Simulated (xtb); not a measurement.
# C2H7BF2N+ (SMILES [NH3+]CCB(F)F): GFN1-xTB

Aim: the vertical singlet–triplet gap of C2H7BF2N+ at GFN1-xTB, from 2 runs. 

The calculation is run with xtb 6.7.1.

3 further runs of the same task are left out: 3 set aside as unsound or not needed.

## (1) The system as given

C2H7BF2N+ has 13 atoms, charge +1, and is taken as a singlet. As SMILES, `[NH3+]CCB(F)F`. The shape is that of a GFN2-xTB optimisation. This is one conformer, not always the lowest.

Bond lengths: N1–C2 1.497 Å, C2–C3 1.528 Å, C3–B4 1.592 Å, B4–F5 1.329 Å, B4–F6 1.293 Å, N1–H7 1.033 Å, N1–H8 1.027 Å, N1–H9 1.028 Å, C2–H10 1.091 Å, C2–H11 1.091 Å, C3–H12 1.094 Å, C3–H13 1.091 Å. Some angles: N1–C2–C3 111.2°, C2–C3–B4 115.2°, C3–B4–F5 119.1°, C3–B4–F6 124.5°, F5–B4–F6 116.3°, N1–C2–H10 108.5°, N1–C2–H11 107.9°, C3–C2–H10 110.5°, C3–C2–H11 110.0°, C2–N1–H7 109.1°.

## (2) Energy and forces at GFN1-xTB

Contents of input.xyz:

```xyz
13

N     -0.58800    -1.37285     0.00420
C      0.72515    -0.65875    -0.07363
C      0.59972     0.78187     0.42064
B     -0.49056     1.66367    -0.33271
F     -1.44786     1.05566    -1.02505
F     -0.54839     2.95422    -0.28709
H     -1.28507    -0.86059    -0.56119
H     -0.51060    -2.33287    -0.35274
H     -0.92400    -1.40605     0.97517
H      1.45297    -1.20666     0.52702
H      1.05121    -0.66969    -1.11467
H      0.38865     0.79363     1.49365
H      1.57679     1.25841     0.32639
```

The run is started by

```console
xtb input.xyz -c 1 --grad --gfn 1 > input.out
```

The log of the run:

```text
* xtb version 6.7.1
[...]
          :  # basis functions                  38          :
[...]
          :  # electrons                        36          :
[...]
          :  Hamiltonian                  GFN1-xTB          :
[...]
          :  net charge                          1          :
          :  unpaired electrons                  0          :
[...]
   *** convergence criteria satisfied after 10 iterations ***
[...]
         ::                     SUMMARY                     ::
         :::::::::::::::::::::::::::::::::::::::::::::::::::::
         :: total energy             -22.551037886882 Eh    ::
         :: gradient norm              0.028901858190 Eh/a0 ::
         :: HOMO-LUMO gap              7.003861706281 eV    ::
         ::.................................................::
         :: SCC energy               -22.732808460619 Eh    ::
         :: -> electrostatic           0.159185263783 Eh    ::
         :: repulsion energy           0.185725848935 Eh    ::
         :: dispersion energy         -0.003955275198 Eh    ::
         :: halogen bond corr.         0.000000000000 Eh    ::
         :: add. restraining           0.000000000000 Eh    ::
         :: total charge               1.000000000000 e     ::
         :::::::::::::::::::::::::::::::::::::::::::::::::::::
[...]
        18        2.0000           -0.6601195             -17.9628 (HOMO)
        19                         -0.4027323             -10.9589 (LUMO)
[...]
     #   Z sym  total        # sym  WBO       # sym  WBO       # sym  WBO
 ---------------------------------------------------------------------------
     1   7 N    3.587 --     9 H    0.904     8 H    0.901     2 C    0.889
                             7 H    0.880
     2   6 C    3.878 --     3 C    1.011    11 H    0.977    10 H    0.977
                             1 N    0.889
     3   6 C    3.965 --     2 C    1.011     4 B    0.971    12 H    0.952
                            13 H    0.951
     4   5 B    3.149 --     6 F    1.130     5 F    1.000     3 C    0.971
     5   9 F    1.142 --     4 B    1.000
     6   9 F    1.234 --     4 B    1.130
     7   1 H    0.934 --     1 N    0.880
     8   1 H    0.918 --     1 N    0.901
     9   1 H    0.923 --     1 N    0.904
    10   1 H    0.994 --     2 C    0.977
[...]
          | TOTAL ENERGY              -22.551037886882 Eh   |
          | GRADIENT NORM               0.028901858190 Eh/α |
          | HOMO-LUMO GAP               7.003861706281 eV   |
           -------------------------------------------------
[...]
```

Standard error:

```text
normal termination of xtb
```

Run time: 0.047 s. Hardware: 1 thread of Intel Xeon Platinum 8375C at 2.90GHz (Ice Lake), shared host.

## (3) The triplet, same level

Contents of input.inp:

```
$chrg 1
$spin 2
$end
```

Contents of coord:

```
$coord angs
    -0.5880000    -1.3728500     0.0042000  N
     0.7251500    -0.6587500    -0.0736300  C
     0.5997200     0.7818700     0.4206400  C
    -0.4905600     1.6636700    -0.3327100  B
    -1.4478600     1.0556600    -1.0250500  F
    -0.5483900     2.9542200    -0.2870900  F
    -1.2850700    -0.8605900    -0.5611900  H
    -0.5106000    -2.3328700    -0.3527400  H
    -0.9240000    -1.4060500     0.9751700  H
     1.4529700    -1.2066600     0.5270200  H
     1.0512100    -0.6696900    -1.1146700  H
     0.3886500     0.7936300     1.4936500  H
     1.5767900     1.2584100     0.3263900  H
$end
```

The run is started by

```console
xtb coord --grad --gfn1 --json --input input.inp > xtb.out
```

The log of the run:

```text
* xtb version 6.7.1
[...]
[WARNING] Please study the warnings concerning your input carefully
-1- prog_main_parseArguments: The use of '--gfn1' is discouraged, please use '--gfn 1' next time
########################################################################
[...]
          :  # basis functions                  38          :
[...]
          :  # electrons                        36          :
[...]
          :  Hamiltonian                  GFN1-xTB          :
[...]
          :  net charge                          1          :
          :  unpaired electrons                  2          :
[...]
   *** convergence criteria satisfied after 24 iterations ***
[...]
         ::                     SUMMARY                     ::
         :::::::::::::::::::::::::::::::::::::::::::::::::::::
         :: total energy             -22.277398472558 Eh    ::
         :: gradient norm              0.110021881779 Eh/a0 ::
         :: HOMO-LUMO gap              0.118282527164 eV    ::
         ::.................................................::
         :: SCC energy               -22.459169046295 Eh    ::
         :: -> electrostatic           0.144551872282 Eh    ::
         :: repulsion energy           0.185725848935 Eh    ::
         :: dispersion energy         -0.003955275198 Eh    ::
         :: halogen bond corr.         0.000000000000 Eh    ::
         :: add. restraining           0.000000000000 Eh    ::
         :: total charge               1.000000000000 e     ::
         :::::::::::::::::::::::::::::::::::::::::::::::::::::
[...]
        19        0.9079           -0.3842359             -10.4556 (HOMO)
        20        0.0921           -0.3798891             -10.3373 (LUMO)
[...]
     #   Z sym  total        # sym  WBO       # sym  WBO       # sym  WBO
 ---------------------------------------------------------------------------
     1   7 N    3.593 --     2 C    0.923     9 H    0.887     8 H    0.885
                             7 H    0.869
     2   6 C    3.910 --     3 C    1.054    11 H    0.959     1 N    0.923
                            10 H    0.913
     3   6 C    3.782 --     2 C    1.054    13 H    0.947    12 H    0.941
                             4 B    0.616
     4   5 B    2.828 --     6 F    1.026     5 F    0.929     3 C    0.616
     5   9 F    1.184 --     4 B    0.929
     6   9 F    1.267 --     4 B    1.026
     7   1 H    0.973 --     1 N    0.869
     8   1 H    0.953 --     1 N    0.885
     9   1 H    0.994 --     1 N    0.887
    10   1 H    0.991 --     2 C    0.913
[...]
          | TOTAL ENERGY              -22.277398472558 Eh   |
          | GRADIENT NORM               0.110021881779 Eh/α |
          | HOMO-LUMO GAP               0.118282527164 eV   |
           -------------------------------------------------
[...]
```

Standard error:

```text
normal termination of xtb
```

Wall time 0.055 s (1 thread of Intel Xeon Platinum 8375C at 2.90GHz (Ice Lake), shared host).

## (4) What came out

Level: GFN1-xTB.

| quantity | value |
| --- | --- |
| singlet: total energy | -22.55104 Eh |
| singlet: HOMO energy | -17.96 eV |
| singlet: LUMO energy | -10.96 eV |
| singlet: HOMO–LUMO gap | 7.00 eV |
| singlet: dispersion energy | -10.38 kJ/mol |
| singlet: largest force on an atom | 0.820 eV/Å |
| triplet: total energy | -22.27740 Eh |
| triplet: HOMO energy (partly filled) | -10.46 eV |
| triplet: LUMO energy | -10.34 eV |
| triplet: dispersion energy | -10.38 kJ/mol |
| triplet: largest force on an atom | 3.657 eV/Å |
| vertical energy of the triplet above the singlet | 7.446 eV |

What this shows: The method runs without spin polarisation, so open shells lack the exchange term that lowers high spin: such gaps come out too high and can have the wrong sign. The largest force (singlet) is 0.82 eV/Å: the shape isn't a stationary point for this species at this level. At this shape the triplet lies 7.45 eV (172 kcal/mol) above the singlet.
